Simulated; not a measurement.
# MoS2: the cost of one run

Computed with an electronic-structure code (DFT PBE+D3(BJ), scalar-relativistic, plane waves, PAW, unless a step's input says otherwise).

3 further runs of the same task are left out: 1 that didn't finish, 2 set aside as unsound or not needed.

### Step 1. Starting point

It takes space group P-3m1 (No. 164, trigonal). The conventional cell has a = 3.135 Å, b = 3.135 Å, c = 23.938 Å, α = 90.00°, β = 90.00°, γ = 120.00°. Mo (site symmetry 3m) is surrounded by 6 S at 2.42 Å. S (site symmetry 3m) is surrounded by 3 Mo at 2.42 Å.

Structure file:

```cif
data_structure
_symmetry_space_group_name_H-M 'P-3m1'
_symmetry_Int_Tables_number 164
_cell_length_a 3.1348
_cell_length_b 3.1348
_cell_length_c 23.9379
_cell_angle_alpha 90.000
_cell_angle_beta 90.000
_cell_angle_gamma 120.000
_cell_volume 203.72
loop_
_atom_site_label
_atom_site_type_symbol
_atom_site_symmetry_multiplicity
_atom_site_Wyckoff_symbol
_atom_site_fract_x
_atom_site_fract_y
_atom_site_fract_z
_atom_site_occupancy
Mo1 Mo 2 d 0.66667 0.33333 0.86509 1
S1 S 2 c 0.00000 0.00000 0.93233 1
S2 S 2 d 0.33333 0.66667 0.79785 1
```

This is the geometry at the first point of the grid.

### Step 4. Setting up the map

Atoms count from 1 in the order of the input.

The upper layer of a bilayer is slid over the lower one; relaxed at each slide: nothing; the origin of the map has S6 above S2; the distance between the facing planes is held at 3.24 Å.

First coordinate, slide of the upper layer along the first cell vector, from S6 above S2: 6 values from 0.000 to 0.833, periodic. Second coordinate, slide of the upper layer along the second cell vector, from S6 above S2: 6 values from 0.000 to 0.833, periodic.

Nothing else is relaxed. Points are written as (first, second).

The two vectors of the plane (Å): (3.135, 0.000, 0.000); (-1.567, 2.715, 0.000).

(The set-up runs are not shown.)

### Step 5. The run at (0/6, 0/6) of the map's two axes

Input file input.yaml:

```yaml
crystal:
  lattice:
    - [3.1348192568, 0.0, 0.0]
    - [-1.5674096284, 2.7148331127, 0.0]
    - [0.0, 0.0, 23.9379460869]
  atoms:
    - { symbol: Mo, position: [0.0, 0.0, 0.2552218348] }
    - { symbol: S, position: [0.3333333333, 0.6666666667, 0.3224576167] }
    - { symbol: S, position: [0.6666666667, 0.3333333333, 0.1879860529] }
    - { symbol: Mo, position: [-0.3333333333, 0.3333333333, 0.5250433567] }
    - { symbol: S, position: [0.0, 1.0, 0.5922791385] }
    - { symbol: S, position: [0.3333333333, 0.6666666667, 0.4578075748] }
basis:
  ecutwfc: 420
kpoints:
  mp_grid: { grid: [12, 12, 1] }
hamiltonian:
  xc: pbe
  pseudopotentials: { kind: paw, paw: { folder: soft_1 } }
  dispersion: d3bj
scf:
  occupations: { method: gaussian, width: 0.1 }
output:
  forces: true
  eigenvalues: true
efield:
  axis: 3
  dipole_correction: true
  ramp_width: 0.04
```

Command:

```bash
$ dft run input.yaml --threads 1 --pin off --max-ram 3072MiB --backend cpu --events-out ev --progress --plain --runs-dir out
```

**Question.** How long does this run take on 1 thread of Intel Xeon 6975P-C (Granite Rapids), shared host, and how much memory does it need?

About 5.3 s, with a peak of 0.45 GiB.
